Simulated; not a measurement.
# 216-atom supercell of rocksalt YN, part 3 of 3

PAW. Earlier steps stand in the parts before.

## 4. r²SCAN single point

in.yaml reads:

```yaml
crystal:
  lattice:
    - [14.569343, 0.000000, 0.000000]
    - [0.000000, 14.569343, 0.000000]
    - [0.000000, 0.000000, 14.569343]
  atoms:
    - { symbol: N, position: [0.166667, 0.000000, 0.000000] }
    - { symbol: N, position: [0.166667, 0.000000, 0.333333] }
    - { symbol: N, position: [0.166667, 0.000000, 0.666667] }
    - { symbol: N, position: [0.166667, 0.333333, 0.000000] }
    # ... 212 atom lines left out here ...
  symmetry: { detect: false }
kpoints:
  mp_grid: { grid: [1, 1, 1], shift: [0.25, 0.25, 0.25] }
hamiltonian:
  xc: r2scan
scf:
  occupations: { method: fermi_dirac, width: 0.01 }
output:
  forces: true
  eigenvalues: true
  populations: true
  eigenstates: { kpoints: [[0.25, 0.25, 0.25]], e_range: [-6.0, 6.0], localisation: true }
```

What it wrote:

```text
Pseudopotentials: kind: paw
Functional definition: r2SCAN
  parameter k0 = 0.174
  parameter k1 = 0.065
  parameter a1 = 4.9479
  exchange = r2scan_x(k0 = k0, k1 = k1, a1 = a1)
  correlation = r2scan_c
Crystal: 216 atoms, lattice volume = 3092.573 Å³
Basis set: ecut = 500 eV, 78517 PW (Γ), exchange–correlation on 432×432×432 points (64 copies of the dense FFT grid, shifted against one another)
Bands: 1080, of which v1, the nominal top of the filled ones, is band 864 counted from 1 (863 counted from 0)
Symmetry: 1 space group operations
k-points: 1
Non-local potential: N, projectors of the file, l = 0: 2, l = 1: 2, l = 2: 1
Non-local potential: Y, projectors of the file, l = 0: 3, l = 1: 2, l = 2: 2, l = 3: 1
PAW form: soft (Blöchl's): semilocal exchange-correlation on the pseudo side does not see the compensation charge
PAW frozen core: N, regenerated for the run's functional (the file was generated under x = pbe(κ = 0.804, μ = 0.2195149727645171), c = pbe(β = 0.06672455060314922))
PAW frozen core: Y, regenerated for the run's functional (the file was generated under x = pbe(κ = 0.804, μ = 0.2195149727645171), c = pbe(β = 0.06672455060314922))
PAW one-centre angular grid: N, 302 points (default); XC on 160 Gauss nodes
PAW one-centre angular grid: Y, 590 points (default); XC on 160 Gauss nodes
Initial density: superposition of atomic densities (neutral atoms: chi_scale 0, normalization atom), corrected by the library's trained network
Initial wavefunctions: pseudopotential atomic-orbital guess
Functional: x = r2scan, c = r2scan; τ floored in thin density (d = 2e-4 eV/Å³)
SCF iter   1: F=—  HF=-458828.225087 eV  |F-HF|=—  |Δ(HF+E_count)|=         —  Δρ=1.13e-2  dr2=5.65e0  dr2_τ=1.02e1  ethr=1.77e-3  ⟨swp⟩=5.0  Hψ=3475  notcnv=0  defer=181
preconditioner: auto → Resta (q_TF=auto, 2.476 Å⁻¹)  ε∞=3.5  [insulator: Δε(μ)=1.393 eV  Ē_g=16.563 eV  σ=0.010 eV  W_gap=1.00  n_scr=750 (ndim 8)  ℏωp=26.0 eV  f_vac=0.000  D(μ)=0.00/eV (n_scr^D=0)  ε∞_Penn≈3.5]
SCF iter   2: F=—  HF=-458834.553403 eV  |F-HF|=—  |Δ(HF+E_count)|=    6.33e0  Δρ=5.75e-3  dr2=4.98e-1  dr2_τ=1.64e-1  ethr=3.27e-4  ⟨swp⟩=2.0  Hψ=1680  notcnv=0  defer=210
SCF iter   3: F=—  HF=-458834.533357 eV  |F-HF|=—  |Δ(HF+E_count)|=   2.00e-2  Δρ=2.53e-3  dr2=1.11e-1  dr2_τ=8.22e-3  ethr=2.88e-5  ⟨swp⟩=2.0  Hψ=876  notcnv=0  defer=210
SCF iter   4: F=—  HF=-458834.527168 eV  |F-HF|=—  |Δ(HF+E_count)|=   6.19e-3  Δρ=2.94e-4  dr2=1.81e-3  dr2_τ=2.60e-4  ethr=6.41e-6  ⟨swp⟩=3.0  Hψ=1647  notcnv=0  defer=210
SCF iter   5: F=—  HF=-458834.528087 eV  |F-HF|=—  |Δ(HF+E_count)|=   9.19e-4  Δρ=9.97e-5  dr2=4.47e-4  dr2_τ=2.18e-5  ethr=1.05e-7  ⟨swp⟩=2.0  Hψ=1302  notcnv=0  defer=210
SCF iter   6: F=—  HF=-458834.528046 eV  |F-HF|=—  |Δ(HF+E_count)|=   4.03e-5  Δρ=2.14e-5  dr2=1.69e-5  dr2_τ=3.00e-6  ethr=2.59e-8  ⟨swp⟩=2.0  Hψ=1302  notcnv=0  defer=210
SCF iter   7: F=—  HF=-458834.534857 eV  |F-HF|=—  |Δ(HF+E_count)|=   6.81e-3  Δρ=1.57e-5  dr2=1.05e-5  dr2_τ=4.71e-7  ethr=9.75e-10  ⟨swp⟩=2.0  Hψ=1235  notcnv=0  defer=210
SCF iter   8: F=—  HF=-458834.534856 eV  |F-HF|=—  |Δ(HF+E_count)|=   1.70e-6  Δρ=3.58e-6  dr2=4.99e-7  dr2_τ=1.44e-8  ethr=6.06e-10  ⟨swp⟩=2.0  Hψ=1302  notcnv=0  defer=210
SCF iter   9: F=-458834.534856 eV  HF=-458834.534856 eV  |F-HF|=2.74e-9  |Δ(HF+E_count)|=   8.21e-9  Δρ=4.22e-7  dr2=6.54e-9  dr2_τ=1.06e-9  ethr=5.79e-12  ⟨swp⟩=12.0  Hψ=4700  notcnv=0
SCF 1 converged in 9 iterations: F = -458834.534856 eV  dr2 = 6.54e-9
NSCF: frozen V_eff on 1 k-points
SCF converged after 9 iterations
Free energy (F): -458834.534856 eV
Harris-Foulkes:  -458834.534856 eV  (|F-HF|=2.74e-9)
Internal energy: -458834.534856 eV  (E = F + TS)
E sigma→0 (E₀):  -458834.534856 eV
Fermi energy:    12.500613 eV
--- Per-component energies (eV) ---
  E_band       = -6033.166922
  E_kinetic    = 47415.949084
  E_local      = -64188.412991  (includes V_loc(G=0)·N_el)
  E_nonlocal   = 10159.816977
  E_hartree    = 19848.719895
  E_xc         = -24913.796433
  E_vxc        = -33548.928718  (∫ρ·V_xc dr)
  E_paw        = -320766.057260  (= ΣΔE_a)
  E_vpaw       = -7407.479763  (= ΣTr[D̂ρ^β])
  E_aug_tail   = 0.002305  (compensation charges beyond the density's cutoff)
  E_vtau       = 1838.452540  (kinetic-family band-sum trace: ∫τ·v_τ [+ j·A + Jᵃ·Aᵃ] dr)
  E_ewald      = -126370.936483
  E_core_change = -19.819949  (= ΣΔE_core)
  E_smearing   = -0.000000  (= −TS)
  E_closure    = 0.000000  (closes the sum)
  Σ components = -458834.534856   (vs F -458834.534856, Δ=0.00e0)
--- Forces (eV/Å), atoms counted from 1 ---
  atom   1  N     -0.00003419    -0.00000019    -0.00000008
  atom   2  N     -0.00003416    -0.00000009     0.00003388
  atom   3  N     -0.00003399    -0.00000011    -0.00003381
  atom   4  N     -0.00003417     0.00003397    -0.00000009
  atom   5  N     -0.00003421     0.00003397     0.00003396
  atom   6  N     -0.00003407     0.00003390    -0.00003382
  atom   7  N     -0.00003420    -0.00003379     0.00000001
  atom   8  N     -0.00003434    -0.00003383     0.00003381
  atom   9  N     -0.00003421    -0.00003378    -0.00003383
  atom  10  N      0.00000020     0.00000005     0.00000001
  atom  11  N      0.00000019     0.00000013     0.00003392
  atom  12  N     -0.00000002     0.00000020    -0.00003385
  atom  13  N      0.00000027     0.00003379     0.00000003
  atom  14  N      0.00000028     0.00003379     0.00003399
  atom  15  N      0.00000008     0.00003367    -0.00003387
  atom  16  N      0.00000004    -0.00003374     0.00000010
  atom  17  N      0.00000023    -0.00003380     0.00003379
  atom  18  N     -0.00000005    -0.00003381    -0.00003385
  atom  19  N      0.00003396     0.00000000     0.00000010
  atom  20  N      0.00003397     0.00000009     0.00003376
  atom  21  N      0.00003395     0.00000001    -0.00003377
  atom  22  N      0.00003391     0.00003378     0.00000029
  atom  23  N      0.00003396     0.00003390     0.00003381
  atom  24  N      0.00003395     0.00003386    -0.00003396
  atom  25  N      0.00003410    -0.00003366     0.00000018
  atom  26  N      0.00003406    -0.00003382     0.00003386
  atom  27  N      0.00003414    -0.00003381    -0.00003392
  atom  28  N     -0.00000016    -0.00003424     0.00000000
  atom  29  N     -0.00000018    -0.00003406     0.00003405
  atom  30  N      0.00000002    -0.00003424    -0.00003401
  atom  31  N      0.00000017     0.00000014     0.00000022
  atom  32  N     -0.00000011     0.00000001     0.00003394
  atom  33  N      0.00000012     0.00000001    -0.00003404
  atom  34  N     -0.00000000     0.00003406    -0.00000001
  atom  35  N     -0.00000002     0.00003404     0.00003398
  atom  36  N      0.00000016     0.00003414    -0.00003381
  atom  37  N      0.00003418    -0.00003418     0.00000005
  atom  38  N      0.00003412    -0.00003412     0.00003404
  atom  39  N      0.00003394    -0.00003421    -0.00003400
  atom  40  N      0.00003392     0.00000014    -0.00000003
  atom  41  N      0.00003396    -0.00000009     0.00003403
  atom  42  N      0.00003385    -0.00000000    -0.00003390
  atom  43  N      0.00003401     0.00003404     0.00000004
  atom  44  N      0.00003395     0.00003424     0.00003389
  atom  45  N      0.00003374     0.00003416    -0.00003375
  atom  46  N     -0.00003394    -0.00003426     0.00000023
  atom  47  N     -0.00003382    -0.00003404     0.00003379
  atom  48  N     -0.00003395    -0.00003417    -0.00003400
  atom  49  N     -0.00003396    -0.00000009     0.00000028
  atom  50  N     -0.00003369    -0.00000013     0.00003384
  atom  51  N     -0.00003390    -0.00000015    -0.00003405
  atom  52  N     -0.00003385     0.00003425     0.00000029
  atom  53  N     -0.00003372     0.00003413     0.00003372
  atom  54  N     -0.00003378     0.00003419    -0.00003393
  atom  55  N     -0.00000011    -0.00000013    -0.00003392
  atom  56  N      0.00000011    -0.00000001    -0.00000006
  atom  57  N      0.00000007    -0.00000013     0.00003395
  atom  58  N     -0.00000010     0.00003397    -0.00003390
  atom  59  N      0.00000016     0.00003397     0.00000001
  atom  60  N      0.00000031     0.00003404     0.00003389
  atom  61  N      0.00000008    -0.00003380    -0.00003402
  atom  62  N      0.00000003    -0.00003384    -0.00000001
  atom  63  N      0.00000017    -0.00003377     0.00003394
  atom  64  N      0.00003406    -0.00000010    -0.00003388
  atom  65  N      0.00003406     0.00000015     0.00000010
  atom  66  N      0.00003399    -0.00000001     0.00003378
  atom  67  N      0.00003404     0.00003396    -0.00003391
  atom  68  N      0.00003394     0.00003388     0.00000006
  atom  69  N      0.00003385     0.00003401     0.00003386
  atom  70  N      0.00003392    -0.00003380    -0.00003408
  atom  71  N      0.00003389    -0.00003389     0.00000003
  atom  72  N      0.00003380    -0.00003383     0.00003401
  atom  73  N     -0.00003390    -0.00000007    -0.00003395
  atom  74  N     -0.00003406    -0.00000003    -0.00000015
  atom  75  N     -0.00003394     0.00000002     0.00003401
  atom  76  N     -0.00003384     0.00003377    -0.00003395
  atom  77  N     -0.00003394     0.00003379    -0.00000015
  atom  78  N     -0.00003395     0.00003384     0.00003402
  atom  79  N     -0.00003396    -0.00003372    -0.00003395
  atom  80  N     -0.00003384    -0.00003372    -0.00000018
  atom  81  N     -0.00003387    -0.00003379     0.00003399
  atom  82  N     -0.00003417    -0.00003428    -0.00003395
  atom  83  N     -0.00003394    -0.00003426     0.00000014
  atom  84  N     -0.00003410    -0.00003427     0.00003369
  atom  85  N     -0.00003431     0.00000028    -0.00003397
  atom  86  N     -0.00003409    -0.00000006    -0.00000011
  atom  87  N     -0.00003408     0.00000002     0.00003400
  atom  88  N     -0.00003434     0.00003389    -0.00003404
  atom  89  N     -0.00003429     0.00003423     0.00000001
  atom  90  N     -0.00003431     0.00003419     0.00003399
  atom  91  N      0.00000039    -0.00003423    -0.00003392
  atom  92  N      0.00000008    -0.00003422     0.00000004
  atom  93  N      0.00000019    -0.00003417     0.00003380
  atom  94  N      0.00000023    -0.00000005    -0.00003390
  atom  95  N      0.00000012    -0.00000017    -0.00000006
  atom  96  N      0.00000011    -0.00000017     0.00003392
  atom  97  N      0.00000030     0.00003422    -0.00003390
  atom  98  N      0.00000036     0.00003439    -0.00000004
  atom  99  N      0.00000012     0.00003434     0.00003397
  atom 100  N      0.00003366    -0.00003421    -0.00003395
  atom 101  N      0.00003381    -0.00003427    -0.00000012
  atom 102  N      0.00003388    -0.00003435     0.00003403
  atom 103  N      0.00003401     0.00000005    -0.00003379
  atom 104  N      0.00003393     0.00000019    -0.00000018
  atom 105  N      0.00003399     0.00000011     0.00003398
  atom 106  N      0.00003402     0.00003414    -0.00003385
  atom 107  N      0.00003397     0.00003411    -0.00000008
  atom 108  N      0.00003425     0.00003431     0.00003401
  atom 109  Y     -0.00000183    -0.00000016     0.00000098
  atom 110  Y     -0.00000151     0.00000006     0.00007132
  atom 111  Y      0.00000117    -0.00000014    -0.00007229
  atom 112  Y     -0.00000291     0.00007247    -0.00000011
  atom 113  Y     -0.00000144     0.00007278     0.00007144
  atom 114  Y     -0.00000009     0.00007110    -0.00007104
  atom 115  Y     -0.00000002    -0.00007234    -0.00000052
  atom 116  Y     -0.00000059    -0.00007256     0.00007152
  atom 117  Y      0.00000101    -0.00007128    -0.00007124
  atom 118  Y      0.00007263    -0.00000168    -0.00000150
  atom 119  Y      0.00007201     0.00000129     0.00007368
  atom 120  Y      0.00007162     0.00000001    -0.00007194
  atom 121  Y      0.00007151     0.00007228    -0.00000117
  atom 122  Y      0.00007149     0.00007059     0.00007436
  atom 123  Y      0.00007241     0.00007167    -0.00007262
  atom 124  Y      0.00006992    -0.00007034    -0.00000117
  atom 125  Y      0.00006927    -0.00007139     0.00007169
  atom 126  Y      0.00006962    -0.00007164    -0.00007046
  atom 127  Y     -0.00007080     0.00000116     0.00000156
  atom 128  Y     -0.00007023     0.00000219     0.00006982
  atom 129  Y     -0.00007314     0.00000096    -0.00007170
  atom 130  Y     -0.00006821     0.00006919     0.00000045
  atom 131  Y     -0.00006951     0.00007020     0.00007063
  atom 132  Y     -0.00007235     0.00007114    -0.00007109
  atom 133  Y     -0.00007022    -0.00007067    -0.00000057
  atom 134  Y     -0.00006866    -0.00007242     0.00007121
  atom 135  Y     -0.00007126    -0.00007268    -0.00007120
  atom 136  Y     -0.00007194    -0.00007206    -0.00000300
  atom 137  Y     -0.00007155    -0.00007086     0.00007487
  atom 138  Y     -0.00007247    -0.00007226    -0.00007253
  atom 139  Y     -0.00007216     0.00000159     0.00000117
  atom 140  Y     -0.00007365     0.00000100     0.00007079
  atom 141  Y     -0.00007192     0.00000086    -0.00007227
  atom 142  Y     -0.00006999     0.00007004    -0.00000033
  atom 143  Y     -0.00007234     0.00006969     0.00007125
  atom 144  Y     -0.00007205     0.00007061    -0.00007087
  atom 145  Y      0.00000195    -0.00007340    -0.00000066
  atom 146  Y      0.00000129    -0.00007145     0.00007307
  atom 147  Y     -0.00000076    -0.00007169    -0.00007276
  atom 148  Y     -0.00000072     0.00000063    -0.00000063
  atom 149  Y      0.00000122    -0.00000073     0.00007326
  atom 150  Y     -0.00000093    -0.00000141    -0.00007261
  atom 151  Y     -0.00000078     0.00007256    -0.00000008
  atom 152  Y      0.00000044     0.00007229     0.00007216
  atom 153  Y     -0.00000179     0.00007265    -0.00007187
  atom 154  Y      0.00006953    -0.00007071    -0.00000015
  atom 155  Y      0.00007010    -0.00007066     0.00007056
  atom 156  Y      0.00007243    -0.00007059    -0.00007048
  atom 157  Y      0.00007268    -0.00000125     0.00000083
  atom 158  Y      0.00007247     0.00000021     0.00007150
  atom 159  Y      0.00007242    -0.00000031    -0.00007201
  atom 160  Y      0.00007086     0.00007203     0.00000080
  atom 161  Y      0.00007223     0.00007081     0.00007309
  atom 162  Y      0.00007364     0.00007077    -0.00007337
  atom 163  Y     -0.00007282    -0.00000279    -0.00007230
  atom 164  Y     -0.00007059     0.00000111     0.00000156
  atom 165  Y     -0.00007003    -0.00000022     0.00007042
  atom 166  Y     -0.00007257     0.00007403    -0.00007107
  atom 167  Y     -0.00006992     0.00006991     0.00000031
  atom 168  Y     -0.00007133     0.00007017     0.00007055
  atom 169  Y     -0.00007192    -0.00007186    -0.00007191
  atom 170  Y     -0.00007184    -0.00007138     0.00000030
  atom 171  Y     -0.00007089    -0.00007001     0.00007093
  atom 172  Y      0.00000242     0.00000083    -0.00007314
  atom 173  Y     -0.00000125     0.00000203     0.00000140
  atom 174  Y     -0.00000068     0.00000140     0.00007158
  atom 175  Y      0.00000048     0.00006972    -0.00007109
  atom 176  Y     -0.00000280     0.00006990     0.00000139
  atom 177  Y     -0.00000106     0.00007000     0.00006980
  atom 178  Y     -0.00000063    -0.00007083    -0.00007278
  atom 179  Y     -0.00000100    -0.00007199     0.00000076
  atom 180  Y     -0.00000148    -0.00007111     0.00007158
  atom 181  Y      0.00006992    -0.00000025    -0.00007239
  atom 182  Y      0.00007168    -0.00000238    -0.00000123
  atom 183  Y      0.00007087     0.00000069     0.00007371
  atom 184  Y      0.00007182     0.00007088    -0.00007216
  atom 185  Y      0.00007287     0.00007171    -0.00000108
  atom 186  Y      0.00007275     0.00007000     0.00007362
  atom 187  Y      0.00007172    -0.00007065    -0.00007106
  atom 188  Y      0.00007237    -0.00006904    -0.00000159
  atom 189  Y      0.00007220    -0.00007025     0.00007249
  atom 190  Y     -0.00000399    -0.00007116    -0.00007038
  atom 191  Y      0.00000052    -0.00007099     0.00000032
  atom 192  Y     -0.00000116    -0.00006977     0.00006963
  atom 193  Y     -0.00000047    -0.00000018    -0.00007008
  atom 194  Y     -0.00000100     0.00000028    -0.00000088
  atom 195  Y     -0.00000079     0.00000042     0.00007077
  atom 196  Y     -0.00000141     0.00007091    -0.00007036
  atom 197  Y     -0.00000294     0.00007054     0.00000070
  atom 198  Y     -0.00000026     0.00006949     0.00006977
  atom 199  Y      0.00007364    -0.00007094    -0.00007006
  atom 200  Y      0.00007199    -0.00007043    -0.00000012
  atom 201  Y      0.00007181    -0.00007115     0.00007004
  atom 202  Y      0.00006926     0.00000086    -0.00007169
  atom 203  Y      0.00007187    -0.00000138     0.00000127
  atom 204  Y      0.00007144     0.00000108     0.00007054
  atom 205  Y      0.00007030     0.00006998    -0.00007278
  atom 206  Y      0.00007127     0.00007193     0.00000137
  atom 207  Y      0.00007042     0.00007044     0.00007180
  atom 208  Y     -0.00007018    -0.00007314    -0.00007095
  atom 209  Y     -0.00007284    -0.00007213    -0.00000220
  atom 210  Y     -0.00007062    -0.00007179     0.00007236
  atom 211  Y     -0.00006908    -0.00000038    -0.00006989
  atom 212  Y     -0.00007086     0.00000040    -0.00000095
  atom 213  Y     -0.00007041     0.00000067     0.00007038
  atom 214  Y     -0.00006895     0.00007277    -0.00007188
  atom 215  Y     -0.00006805     0.00007136    -0.00000084
  atom 216  Y     -0.00006960     0.00007090     0.00007254
  max |Σ_I F_I| component: 2.86e-6 eV/Å
--- Band table (eV) ---
  k-point 0: bands = [... 852 lower levels ..., "11.5689", "11.5689", "11.5689", "11.5759", "11.5759", "11.5759", "11.6626", "11.6626", "11.6626", "11.6781", "11.8663", "11.8663", "13.1390", "13.1390", "13.1390", "13.3697", "13.3697", "13.3697", "13.8456", "13.8456", "13.8456", "14.2636", "14.2636", "14.2636", ... 204 higher levels ...]
--- Löwdin populations: 216 sites ---
  site symbol       q [e]
     0      N      5.8092
     1      N      5.8092
[... 214 atoms left out ...]
  spilling = 0.003299 (of n_electrons = 1728.000000)
```

Wall time 98 s (1 × data-centre GPU with 8 threads, shared host); peak host memory 13 GiB.

Spacing of the frontier levels at the single k point (¼, ¼, ¼): 1.27 eV (11.866 to 13.139 eV).

The states next to the gap (eigenstates.tsv), from the top filled level:

| level (eV) | spin | filling | atoms sharing it | main element | its share | largest atom |
| --- | --- | --- | --- | --- | --- | --- |
| -0.20 | both | 2.00 | 121.0 | N | 0.87 | – |
| -0.20 | both | 2.00 | 124.6 | N | 0.87 | – |
| -0.19 | both | 2.00 | 136.1 | N | 0.88 | – |
| 0.00 | both | 2.00 | 131.7 | N | 0.90 | – |
| 0.00 | both | 2.00 | 131.7 | N | 0.90 | – |
| 1.27 | both | 0.00 | 207.1 | Y | 0.59 | – |
| 1.27 | both | 0.00 | 207.5 | Y | 0.59 | – |
| 1.27 | both | 0.00 | 208.3 | Y | 0.59 | – |

## 5. Summary of results

This closing draws on all 3 parts.

```
 level           time  top filled to lowest empty (eV)  energy (eV/atom)  pressure (GPa)
PBEsol     73 s (GPU)                             0.88        -2088.6211           -0.04
 HSE06  9.2 min (GPU)                             1.81        -2119.2773               -
r²SCAN     98 s (GPU)                             1.27        -2124.2340               -
```

At the same k points, PBEsol gives a spacing 0.93 eV smaller and r²SCAN gives a spacing 0.54 eV smaller than the 1.81 eV of HSE06. The price of HSE06 is about 7.5 times the time of PBEsol here. With one k point the spacing samples only the states that fold onto it, so it can exceed the gap over the zone.
